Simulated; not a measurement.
A first try at a single point from an input written key by key of C2H8ClGaS, SMILES C[S+](C)[GaH2-][Cl], using the Python package of the program (0.2.0).

Script `c2h8clgas_deck.py`:
```python
# -*- coding: utf-8 -*-
"""C2H8ClGaS through the session interface."""

import dft as az

deck = {
    "crystal": {
        "periodic": [False, False, False],
        "atoms": [
            {"symbol": "C", "position_ang": [-1.0771, -1.4313, -0.2782]},
            {"symbol": "S", "position_ang": [-0.2333, -0.1694, 0.6466]},
            {"symbol": "C", "position_ang": [-0.977, 1.4123, 0.3222]},
            {"symbol": "Ga", "position_ang": [1.9129, -0.1215, 0.0473]},
            {"symbol": "Cl", "position_ang": [2.8434, 1.7286, 0.7981]},
            {"symbol": "H", "position_ang": [-0.6109, -2.4163, -0.0702]},
            {"symbol": "H", "position_ang": [-1.0031, -1.2093, -1.3628]},
            {"symbol": "H", "position_ang": [-2.1448, -1.4583, 0.0215]},
            {"symbol": "H", "position_ang": [-0.4572, 2.1939, 0.9134]},
            {"symbol": "H", "position_ang": [-0.8914, 1.6485, -0.7585]},
            {"symbol": "H", "position_ang": [-2.0478, 1.3839, 0.6107]},
            {"symbol": "H", "position_ang": [2.0155, -0.1621, -1.559]},
            {"symbol": "H", "position_ang": [2.6708, -1.3989, 0.6689]},
        ],
    },
    "basis": {"gaussian": {"orbitals": "def2-SVP"}},
    "hamiltonian": {"xc": "hf"},
}
session = az.Session.from_dict(deck)
report = session.execute().report

print(f"E = {report['free_energy_ev']:.6f} eV = {report['free_energy_ev'] / 27.211386246:.7f} Ha")
print("converged:", report["converged"], " doubts:", report["published_state_doubts"] or "none")
symbols = ["C", "S", "C", "Ga", "Cl", "H", "H", "H", "H", "H", "H", "H", "H"]
```

```console
$ python c2h8clgas_deck.py
Traceback (most recent call last):
  File "c2h8clgas_deck.py", line 29, in <module>
    report = session.execute().report
             ^^^^^^^^^^^^^^^
AttributeError: 'dft.Session' object has no attribute 'execute'
$ echo $?
1
```

What is wrong, and how is it mended?

The fault: a session has to be planned before it's executed. The correction:

The script, `c2h8clgas_deck.py`:
```python
# -*- coding: utf-8 -*-
"""C2H8ClGaS through the session interface."""

import dft as az

deck = {
    "crystal": {
        "periodic": [False, False, False],
        "atoms": [
            {"symbol": "C", "position_ang": [-1.0771, -1.4313, -0.2782]},
            {"symbol": "S", "position_ang": [-0.2333, -0.1694, 0.6466]},
            {"symbol": "C", "position_ang": [-0.977, 1.4123, 0.3222]},
            {"symbol": "Ga", "position_ang": [1.9129, -0.1215, 0.0473]},
            {"symbol": "Cl", "position_ang": [2.8434, 1.7286, 0.7981]},
            {"symbol": "H", "position_ang": [-0.6109, -2.4163, -0.0702]},
            {"symbol": "H", "position_ang": [-1.0031, -1.2093, -1.3628]},
            {"symbol": "H", "position_ang": [-2.1448, -1.4583, 0.0215]},
            {"symbol": "H", "position_ang": [-0.4572, 2.1939, 0.9134]},
            {"symbol": "H", "position_ang": [-0.8914, 1.6485, -0.7585]},
            {"symbol": "H", "position_ang": [-2.0478, 1.3839, 0.6107]},
            {"symbol": "H", "position_ang": [2.0155, -0.1621, -1.559]},
            {"symbol": "H", "position_ang": [2.6708, -1.3989, 0.6689]},
        ],
    },
    "basis": {"gaussian": {"orbitals": "def2-SVP"}},
    "hamiltonian": {"xc": "hf"},
}
session = az.Session.from_dict(deck)
report = session.plan(threads=1).execute().report

print(f"E = {report['free_energy_ev']:.6f} eV = {report['free_energy_ev'] / 27.211386246:.7f} Ha")
print("converged:", report["converged"], " doubts:", report["published_state_doubts"] or "none")
symbols = ["C", "S", "C", "Ga", "Cl", "H", "H", "H", "H", "H", "H", "H", "H"]
```

With that change:

`python c2h8clgas_deck.py` gives:
```text
E = -77828.030964 eV = -2860.1273842 Ha
converged: True  doubts: none
```

What to keep in mind:
- Total energies depend on the basis set; only differences at equal settings carry meaning.
- The geometry is a force-field or estimated start, not a minimum of this method, and the basis set is short of its limit.
- Hardware and time: 4.5 s on 1 thread of Arm Neoverse V1 (shared host), peak memory 0.35 GiB.
